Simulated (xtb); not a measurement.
# GFN2-xTB run of C3H12AlAs (SMILES C[CH2][Al@@H-]([CH3])[As@H3+])

Aim: the energy change on altering one bond length of C3H12AlAs at GFN2-xTB, from 2 runs. 

Program for the calculation: xtb 6.7.1.

13 further runs of the same task are left out: 13 set aside as unsound or not needed.

## 1. Starting point

The species is C3H12AlAs (17 atoms), meant as a singlet with charge 0. SMILES: `C[CH2][Al@@H-]([CH3])[As@H3+]`. Geometry: a GFN2-xTB relaxation, a rough one for these elements and not checked as a minimum. This is one conformer, not always the lowest.

Bond lengths: C1–C2 1.538 Å, C2–Al3 2.008 Å, Al3–C4 1.991 Å, Al3–As5 2.729 Å, C1–H6 1.098 Å, C1–H7 1.090 Å, C1–H8 1.090 Å, C2–H9 1.104 Å, C2–H10 1.098 Å, Al3–H11 1.575 Å, C4–H12 1.096 Å, C4–H13 1.100 Å, C4–H14 1.099 Å, As5–H15 1.507 Å, As5–H16 1.487 Å, As5–H17 1.489 Å. Some angles: C1–C2–Al3 106.3°, C2–Al3–C4 128.4°, C2–Al3–As5 95.7°, C4–Al3–As5 97.8°, C1–C2–H9 108.4°, C1–C2–H10 108.7°, Al3–C2–H9 111.7°, Al3–C2–H10 116.5°, C2–C1–H6 110.0°, C2–C1–H7 112.3°.

## 2. Energy and gradient at GFN2-xTB

Contents of input.inp:

```
$chrg 0
$spin 0
$end
```

Contents of coord:

```
$coord
      2.484630805919      2.820132782085     -2.579929694384  c
      3.100681522547      0.871806250335     -0.514118889466  c
      0.215126422027     -1.592226540826     -0.475814140920  al
     -0.340887695621     -4.502669334407      1.842785327690  c
     -3.193826123230      1.650278927374      1.637579967817  as
      0.611477579406      3.644223447773     -2.242273430436  h
      3.861164006880      4.352039265013     -2.646221286836  h
      2.435252262283      1.911382386014     -4.428781042934  h
      3.282246408601      1.874551623845      1.305573984981  h
      4.984795160583      0.086643942814     -0.882880045425  h
     -1.576504019469     -1.384847995910     -2.844548043615  h
      1.257593838677     -5.811266881188      1.980659745743  h
     -0.748218161784     -3.891210652262      3.787426893497  h
     -1.970530813715     -5.637619947596      1.237827303414  h
     -4.690621494762      3.089796700069      3.586756876323  h
     -5.100673166545     -0.412319343132      1.663336934896  h
     -4.611706531798      2.931286472736     -0.427399357607  h
$end
```

The run is started by

```console
$ xtb coord --input input.inp --grad > run.log 2> xtb.err
```

Standard output:

```text
* xtb version 6.7.1
[...]
          :  # basis functions                  44          :
[...]
          :  # electrons                        32          :
[...]
          :  Hamiltonian                  GFN2-xTB          :
[...]
          :  net charge                          0          :
          :  unpaired electrons                  0          :
[...]
   *** convergence criteria satisfied after 15 iterations ***
[...]
         ::                     SUMMARY                     ::
         :::::::::::::::::::::::::::::::::::::::::::::::::::::
         :: total energy             -15.937433202874 Eh    ::
         :: gradient norm              0.000221602779 Eh/a0 ::
         :: HOMO-LUMO gap              4.293230996048 eV    ::
         ::.................................................::
         :: SCC energy               -16.120434280540 Eh    ::
         :: -> isotropic ES            0.030662600985 Eh    ::
         :: -> anisotropic ES          0.006491201642 Eh    ::
         :: -> anisotropic XC          0.001539493316 Eh    ::
         :: -> dispersion             -0.010557470411 Eh    ::
         :: repulsion energy           0.183001077665 Eh    ::
         :: add. restraining           0.000000000000 Eh    ::
         :: total charge              -0.000000000000 e     ::
         :::::::::::::::::::::::::::::::::::::::::::::::::::::
[...]
        16        2.0000           -0.3551915              -9.6653 (HOMO)
        17                         -0.1974182              -5.3720 (LUMO)
[...]
     #   Z          covCN         q      C6AA      α(0)
     1   6 c        3.807    -0.093    22.260     6.716
     2   6 c        3.654    -0.170    24.164     7.058
     3  13 al       3.381     0.292    95.071    19.869
     4   6 c        3.607    -0.222    25.570     7.306
     5  33 as       3.691     0.071   212.144    26.690
     6   1 h        0.924     0.043     2.414     2.430
     7   1 h        0.924     0.030     2.580     2.512
     8   1 h        0.924     0.044     2.396     2.421
     9   1 h        0.923     0.039     2.468     2.457
    10   1 h        0.924     0.030     2.583     2.514
    11   1 h        0.874    -0.172     8.934     4.680
    12   1 h        0.924     0.047     2.359     2.402
    13   1 h        0.923     0.048     2.344     2.394
    14   1 h        0.924     0.052     2.296     2.369
[...]
molecular dipole:
                 x           y           z       tot (Debye)
 q only:        0.066       0.126       0.318
   full:       -0.199       0.163       0.475       1.373
molecular quadrupole (traceless):
[...]
          | TOTAL ENERGY              -15.937433202874 Eh   |
          | GRADIENT NORM               0.000221602779 Eh/α |
          | HOMO-LUMO GAP               4.293230996048 eV   |
           -------------------------------------------------
[...]
```

Standard error:

```text
normal termination of xtb
```

It took 0.051 s on 1 thread of Intel Xeon Platinum 8559C (Emerald Rapids), shared host.

## 3. The distorted shape, same level

Contents of mol.xyz:

```xyz
17
start
C      2.07832400     2.14433000    -1.37537500
C      2.40432400     1.11332000    -0.28219500
Al     0.11384000    -0.84257000    -0.25179000
C     -0.18039000    -2.38271000     0.97516000
As    -1.69010000     0.87329000     0.86657000
H      1.08709400     2.58042000    -1.19669500
H      2.80675400     2.95498000    -1.41045500
H      2.05219400     1.66344000    -2.35374500
H      2.50040400     1.64395000     0.68074500
H      3.40135400     0.69783000    -0.47733500
H     -0.83425000    -0.73283000    -1.50527000
H      0.66549000    -3.07519000     1.04812000
H     -0.39594000    -2.05914000     2.00422000
H     -1.04276000    -2.98330000     0.65503000
H     -2.48217000     1.63505000     1.89803000
H     -2.69916000    -0.21819000     0.88020000
H     -2.44041000     1.55117000    -0.22617000
```

The run is started by

```console
$ xtb mol.xyz --grad -P 1 > mol.out 2> xtb.err
```

Standard output:

```text
* xtb version 6.7.1
[...]
          :  # basis functions                  44          :
[...]
          :  # electrons                        32          :
[...]
          :  Hamiltonian                  GFN2-xTB          :
[...]
          :  net charge                          0          :
          :  unpaired electrons                  0          :
[...]
   *** convergence criteria satisfied after 15 iterations ***
[...]
         ::                     SUMMARY                     ::
         :::::::::::::::::::::::::::::::::::::::::::::::::::::
         :: total energy             -15.859926929042 Eh    ::
         :: gradient norm              0.051030687348 Eh/a0 ::
         :: HOMO-LUMO gap              2.193963975000 eV    ::
         ::.................................................::
         :: SCC energy               -16.034153274090 Eh    ::
         :: -> isotropic ES            0.027879268265 Eh    ::
         :: -> anisotropic ES          0.007873311319 Eh    ::
         :: -> anisotropic XC          0.000413735534 Eh    ::
         :: -> dispersion             -0.009346530981 Eh    ::
         :: repulsion energy           0.174226345047 Eh    ::
         :: add. restraining           0.000000000000 Eh    ::
         :: total charge              -0.000000000000 e     ::
         :::::::::::::::::::::::::::::::::::::::::::::::::::::
[...]
        16        2.0000           -0.3188181              -8.6755 (HOMO)
        17                         -0.2381914              -6.4815 (LUMO)
[...]
     #   Z          covCN         q      C6AA      α(0)
     1   6 C        3.746    -0.086    22.219     6.724
     2   6 C        2.834    -0.149    31.832     9.246
     3  13 Al       2.499     0.317    96.879    20.238
     4   6 C        3.607    -0.222    25.564     7.305
     5  33 As       3.691     0.075   212.004    26.681
     6   1 H        0.924     0.018     2.764     2.600
     7   1 H        0.924     0.019     2.752     2.594
     8   1 H        0.924     0.021     2.720     2.579
     9   1 H        0.923    -0.003     3.106     2.756
    10   1 H        0.924    -0.003     3.111     2.758
    11   1 H        0.874    -0.150     7.738     4.356
    12   1 H        0.924     0.056     2.251     2.346
    13   1 H        0.923     0.056     2.241     2.341
    14   1 H        0.924     0.071     2.073     2.252
[...]
molecular dipole:
                 x           y           z       tot (Debye)
 q only:       -0.704      -0.539       0.510
   full:       -0.974      -0.423       0.577       3.071
molecular quadrupole (traceless):
[...]
          | TOTAL ENERGY              -15.859926929042 Eh   |
          | GRADIENT NORM               0.051030687348 Eh/α |
          | HOMO-LUMO GAP               2.193963975000 eV   |
           -------------------------------------------------
[...]
```

Standard error:

```text
normal termination of xtb
```

Run time: 0.047 s. Hardware: 1 thread of Intel Xeon Platinum 8559C (Emerald Rapids), shared host.

## 4. What came out

Level: GFN2-xTB.

| quantity | value |
| --- | --- |
| first shape: total energy | -15.93743 Eh |
| first shape: dipole moment | 1.37 D |
| first shape: HOMO energy | -9.67 eV |
| first shape: LUMO energy | -5.37 eV |
| first shape: HOMO–LUMO gap | 4.29 eV |
| first shape: dispersion energy | -27.72 kJ/mol |
| first shape: largest force on an atom | 0.007 eV/Å |
| first shape: mean polarisability (D4 model) | 100.3 bohr³ |
| distorted shape: total energy | -15.85993 Eh |
| distorted shape: dipole moment | 3.07 D |
| distorted shape: HOMO energy | -8.68 eV |
| distorted shape: LUMO energy | -6.48 eV |
| distorted shape: HOMO–LUMO gap | 2.19 eV |
| distorted shape: dispersion energy | -24.54 kJ/mol |
| distorted shape: largest force on an atom | 2.197 eV/Å |
| distorted shape: mean polarisability (D4 model) | 103.1 bohr³ |
| energy change with the C2–Al3 bond stretched from 2.008 to 3.012 Å | 2.109 eV |

**Reading.** With the C2–Al3 bond stretched from 2.008 to 3.012 Å the energy rises by 2.11 eV (203 kJ/mol).
